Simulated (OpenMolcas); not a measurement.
# One shape, several levels: singlet CH2GeN−

Aim: a comparison of 6 runs (HF/def2-SVPD, M06-L/def2-SVPD, PBE0/def2-SVPD, SVWN5/def2-SVPD, r2SCAN/def2-SVPD, revPBE/def2-SVPD) of singlet CH2GeN−. 

The calculation is run with OpenMolcas 26.06.

1 further run of the same task is left out (set aside as unsound or not needed).

## Step 1: The molecule

CH2GeN− has 5 atoms, charge -1, and is taken as a singlet. As SMILES of the parent species, `N#[C][GeH2]`. The coordinates come from a PBE0-D4/def2-TZVP relaxation. That shape belongs to the parent species and isn't relaxed for this state.

Bond lengths: N1–C2 1.154 Å, C2–Ge3 1.912 Å, Ge3–H4 1.534 Å, Ge3–H5 1.534 Å. Angles: N1–C2–Ge3 175.5°, C2–Ge3–H4 108.2°, C2–Ge3–H5 108.2°, H4–Ge3–H5 114.7°.

## Step 2: The energy at HF/def2-SVPD (run 1)

Contents of run.inp:

```
* CH2GeN Hartree-Fock

&gateway
 baslib = $CurrDir
 coord
 5
 angstrom
 N        1.590700      -1.029300       1.293200
 C        0.838400      -0.535900       0.570400
 Ge      -0.315900       0.241400      -0.740100
 H       -1.658900      -0.498000      -0.695900
 H       -0.404300       1.748400      -0.468900
 basis = def2-SVPD
 group = NoSym

&seward

&scf
 charge = -1
 thresholds = 1e-10 1e-07 1e-07 1e-05
 prorbitals = 0
```

The basis set def2-SVPD is read from a file made from the Basis Set Exchange's data (not shown).

Started as:

```bash
$ export MOLCAS_MEM=1860
$ pymolcas run.inp > run.log
```

The log of the run:

```text
--- Start Module: gateway ---
[...]
--- Stop Module: gateway /rc=_RC_ALL_IS_WELL_ ---
--- Start Module: seward ---
[...]
      Basis functions           94
--- Stop Module: seward /rc=_RC_ALL_IS_WELL_ ---
[...]
--- Start Module: scf ---
[...]
       Convergence after  19 Iterations
[...]
::    Total SCF energy                              -2168.5010480191
[...]
      Total spin, S                                     0.0000000000
[...]
      Total electronic charge=   48.000000
      Total            charge=   -1.000000
[...]
      Dipole Moment (debye):
      Origin of the operator (angstrom)=    0.0677   -0.0171   -0.3034
                   X= -2.1126E+00               Y=  1.2354E+00               Z= -5.4536E-01           Total=  2.5073E+00
      Center of Charge (angstrom)
[...]
--- Stop Module: scf /rc=_RC_ALL_IS_WELL_ ---
[...]
```

It took 8.1 s on 1 thread of AMD EPYC 9R45 (Zen 5), shared host; peak memory 0.52 GiB.

## Step 3: The energy at M06-L/def2-SVPD (run 2)

Contents of struct.xyz:

```xyz
5

N      1.590700    -1.029300     1.293200
C      0.838400    -0.535900     0.570400
Ge    -0.315900     0.241400    -0.740100
H     -1.658900    -0.498000    -0.695900
H     -0.404300     1.748400    -0.468900
```

Contents of mol.input:

```
&GATEWAY
BasLib=$CurrDir
Coord=struct.xyz
Basis=def2-SVPD
Group=NoSym
&SEWARD
GridInput
Grid=UltraFine
End of Grid
&SCF
Charge=-1
KSDFT=M06L
Thresholds=1e-10 1e-07 1e-07 1e-05
PrOrbitals=1 2
```

The basis set def2-SVPD is read from a file made from the Basis Set Exchange's data (not shown).

Started as:

```bash
$ export MOLCAS_MEM=1860
$ pymolcas mol.input > mol.log
```

The log of the run:

```text
--- Start Module: gateway ---
[...]
--- Stop Module: gateway /rc=_RC_ALL_IS_WELL_ ---
--- Start Module: seward ---
[...]
      Basis functions           94
--- Stop Module: seward /rc=_RC_ALL_IS_WELL_ ---
[...]
--- Start Module: scf ---
[...]
       Convergence after  22 Iterations
[...]
::    Total KS-DFT energy                           -2170.6612413790
[...]
      Total spin, S                                     0.0000000000
[...]
      Total electronic charge=   48.000000
      Total            charge=   -1.000000
[...]
      Dipole Moment (debye):
      Origin of the operator (angstrom)=    0.0677   -0.0171   -0.3034
                   X= -2.1093E+00               Y=  1.2921E+00               Z= -1.1245E+00           Total=  2.7173E+00
      Center of Charge (angstrom)
[...]
--- Stop Module: scf /rc=_RC_ALL_IS_WELL_ ---
[...]
```

Run time: 29 s. Hardware: 1 thread of AMD EPYC 9R45 (Zen 5), shared host; peak memory 0.52 GiB.

Runs 3 to 5 aren't shown in full; the table further down has their settings and results.

## Step 4: The energy at revPBE/def2-SVPD (run 6)

struct.xyz is that of step 3.

Contents of test.inp:

```
&GATEWAY
  BASLIB=$CurrDir
  COORD=struct.xyz
  BASIS=def2-SVPD
  GROUP=NoSym

&SEWARD
  GRIDINPUT
  Grid=UltraFine
  End of Grid

&SCF
  CHARGE=-1
  KSDFT=revPBE
  THRESHOLDS=1e-10 1e-07 1e-07 1e-05
  PRORBITALS=1
```

The basis set def2-SVPD is read from a file made from the Basis Set Exchange's data (not shown).

Started as:

```bash
$ export MOLCAS_MEM=1860
$ pymolcas test.inp > test.log
```

The log of the run:

```text
--- Start Module: gateway ---
[...]
--- Stop Module: gateway /rc=_RC_ALL_IS_WELL_ ---
--- Start Module: seward ---
[...]
      Basis functions           94
--- Stop Module: seward /rc=_RC_ALL_IS_WELL_ ---
[...]
--- Start Module: scf ---
[...]
       Convergence after  21 Iterations
[...]
::    Total KS-DFT energy                           -2170.5527313080
[...]
      Total spin, S                                     0.0000000000
[...]
      Total electronic charge=   48.000000
      Total            charge=   -1.000000
[...]
      Dipole Moment (debye):
      Origin of the operator (angstrom)=    0.0677   -0.0171   -0.3034
                   X= -1.9915E+00               Y=  1.2247E+00               Z= -1.1088E+00           Total=  2.5875E+00
      Center of Charge (angstrom)
[...]
--- Stop Module: scf /rc=_RC_ALL_IS_WELL_ ---
[...]
```

Run time: 22 s. Hardware: 1 thread of AMD EPYC 9R45 (Zen 5), shared host; peak memory 0.52 GiB.

## Step 5: All runs side by side

| run | level | integration grid | energy (Eh) | HOMO energy (eV) | LUMO energy (eV) | HOMO–LUMO gap (eV) | wall time |
| --- | --- | --- | --- | --- | --- | --- | --- |
| 1 | HF/def2-SVPD | – | -2168.501048 | -1.66 | 6.16 | 7.81 | 8.1 s |
| 2 | M06-L/def2-SVPD | UltraFine | -2170.661241 | 1.03 | 4.54 | 3.51 | 29 s |
| 3 | PBE0/def2-SVPD | UltraFine | -2170.360148 | 0.21 | 4.48 | 4.27 | 20 s |
| 4 | SVWN5/def2-SVPD | UltraFine | -2166.784522 | 0.93 | 3.78 | 2.86 | 16 s |
| 5 | r2SCAN/def2-SVPD | UltraFine | -2170.674809 | 0.89 | 4.47 | 3.59 | 26 s |
| 6 | revPBE/def2-SVPD | UltraFine | -2170.552731 | 1.14 | 3.94 | 2.80 | 22 s |

## Step 6: Results

| quantity | value |
| --- | --- |
| run 6: total energy | -2170.55273 Eh |
| run 6: HOMO energy | 1.14 eV |
| run 6: LUMO energy | 3.94 eV |
| run 6: HOMO–LUMO gap (to an unbound level, set by the basis) | 2.80 eV |

In words: The HOMO–LUMO gap runs from 2.80 eV (revPBE/def2-SVPD) to 7.81 eV (HF/def2-SVPD). Exact exchange widens orbital gaps. The empty levels of an anion lie above zero and hang on the basis. Totals of different functionals can't be ranked against each other. In runs 2, 3, 4, 5, 6 the HOMO lies above zero, so the outermost electron may be held by the basis alone. All runs together took 2 min, the longest 29 s.
